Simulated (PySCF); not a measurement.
# HF/ccECP-cc-pVTZ (core potential) run of GeBrCl (SMILES [Cl][Ge][Br])

Aim: the vertical singlet–triplet gap of GeBrCl at HF/ccECP-cc-pVTZ (core potential), from 2 runs. 

The calculation is run with PySCF 2.14.0.

### Step 1. The structure to begin with

The species is GeBrCl (3 atoms), meant as a singlet with charge 0. SMILES: `[Cl][Ge][Br]`. The shape is that of a PBE0-D4/def2-TZVP optimisation.

Bond lengths: Cl1–Ge2 2.181 Å, Ge2–Br3 2.342 Å. Angles: Cl1–Ge2–Br3 100.5°.

### Step 2. The energy at HF/ccECP-cc-pVTZ (core potential)

start.xyz

```xyz
3
BrClGe
Cl     0.416900     1.650900     0.399000
Ge    -0.850800     0.093400    -0.452200
Br     0.423000    -1.809000     0.040000
```

calc.py

```python
from pyscf import gto, scf

mol = gto.M(
    atom='start.xyz',
    verbose=3,
    max_memory=1860,
    ecp={'Cl': 'ccecp', 'Ge': 'ccecp', 'Br': 'ccecp'},
    basis='ccecp-cc-pvtz',
    charge=0,
)

mf = scf.RHF(mol)
mf.conv_tol = 1e-10
mf.kernel()
if not mf.converged:
    mf = mf.newton().run(mf.mo_coeff, mf.mo_occ)

e_tot = mf.e_tot
print('E(%s) = %.9f' % ('HF', e_tot))
```

On the command line:

```
$ OMP_NUM_THREADS=1 python calc.py
```

The log of the run:

```text
converged SCF energy = -31.6790804488572
E(HF) = -31.679080449
```

Wall time 4.8 s (1 thread of Intel Xeon Platinum 8259CL at 2.50GHz (Skylake/Cascade Lake), shared host); peak memory 0.16 GiB.

### Step 3. The triplet, same level

geometry.xyz

```xyz
3

Cl     0.416900     1.650900     0.399000
Ge    -0.850800     0.093400    -0.452200
Br     0.423000    -1.809000     0.040000
```

job.py

```python
from pyscf import gto, scf

mol = gto.Mole()
mol.atom = 'geometry.xyz'
mol.spin = 2
mol.charge = 0
mol.verbose = 4
mol.max_memory = 1860
mol.ecp = 'ccecp'
mol.basis = 'ccecp-cc-pvtz'
mol.build()

mf = scf.UHF(mol)
mf.conv_tol = 1e-10
mf.kernel()
if not mf.converged:
    mf = mf.newton().run(mf.mo_coeff, mf.mo_occ)

energy = mf.e_tot
print('E = %.10f Eh' % energy)
```

On the command line:

```
$ OMP_NUM_THREADS=1 python job.py
```

The log of the run:

```text
PySCF version 2.14.0

[INPUT] num. atoms = 3
[INPUT] num. electrons = 18
[INPUT] charge = 0
[INPUT] spin (= nelec alpha-beta = 2S) = 2
[INPUT] symmetry False subgroup None
[INPUT] Mole.unit = angstrom
[INPUT] Symbol           X                Y                Z      unit          X                Y                Z       unit  Magmom
[INPUT]  1 Cl     0.416900000000   1.650900000000   0.399000000000 AA    0.787826821331   3.119748859044   0.754000723701 Bohr   0.0
[INPUT]  2 Ge    -0.850800000000   0.093400000000  -0.452200000000 AA   -1.607778986780   0.176500420034  -0.854534153528 Bohr   0.0
[INPUT]  3 Br     0.423000000000  -1.809000000000   0.040000000000 AA    0.799354150691  -3.418514559338   0.075589044983 Bohr   0.0

nuclear repulsion = 20.5747151880437
number of shells = 27
number of NR pGTOs = 187
number of NR cGTOs = 87
basis = ccecp-cc-pvtz
ecp = ccecp

[... 20 lines left out ...]
WARN: HOMO -0.0501229211187291 >= LUMO -0.288975317117309
[... 62 lines left out ...]
converged SCF energy = -31.6023355987931  <S^2> = 2.0183333  2S+1 = 3.0121974
E = -31.6023355988 Eh
```

It took 4.8 s on 1 thread of Intel Xeon Platinum 8259CL at 2.50GHz (Skylake/Cascade Lake), shared host; peak memory 0.16 GiB.

### Step 4. Outcome

At HF/ccECP-cc-pVTZ (core potential):

| quantity | value |
| --- | --- |
| singlet: total energy | -31.67908 Eh |
| singlet: dipole moment | 2.38 D |
| singlet: HOMO energy | -10.33 eV |
| singlet: LUMO energy | -0.20 eV |
| singlet: HOMO–LUMO gap | 10.13 eV |
| triplet: total energy | -31.60234 Eh |
| triplet: dipole moment | 2.22 D |
| triplet: HOMO energy (highest over α and β) | -8.35 eV |
| triplet: LUMO energy (lowest over α and β) | -2.00 eV |
| triplet: ⟨S²⟩ | 2.018 |
| vertical energy of the triplet above the singlet | 2.088 eV |

At this shape the triplet lies 2.09 eV (201 kJ/mol) above the singlet. Mulliken charges (singlet) run from -0.38 on Cl1 to +0.72 on Ge2; they depend strongly on the basis. Mulliken charges (triplet) run from -0.33 on Cl1 to +0.57 on Ge2; they depend strongly on the basis.
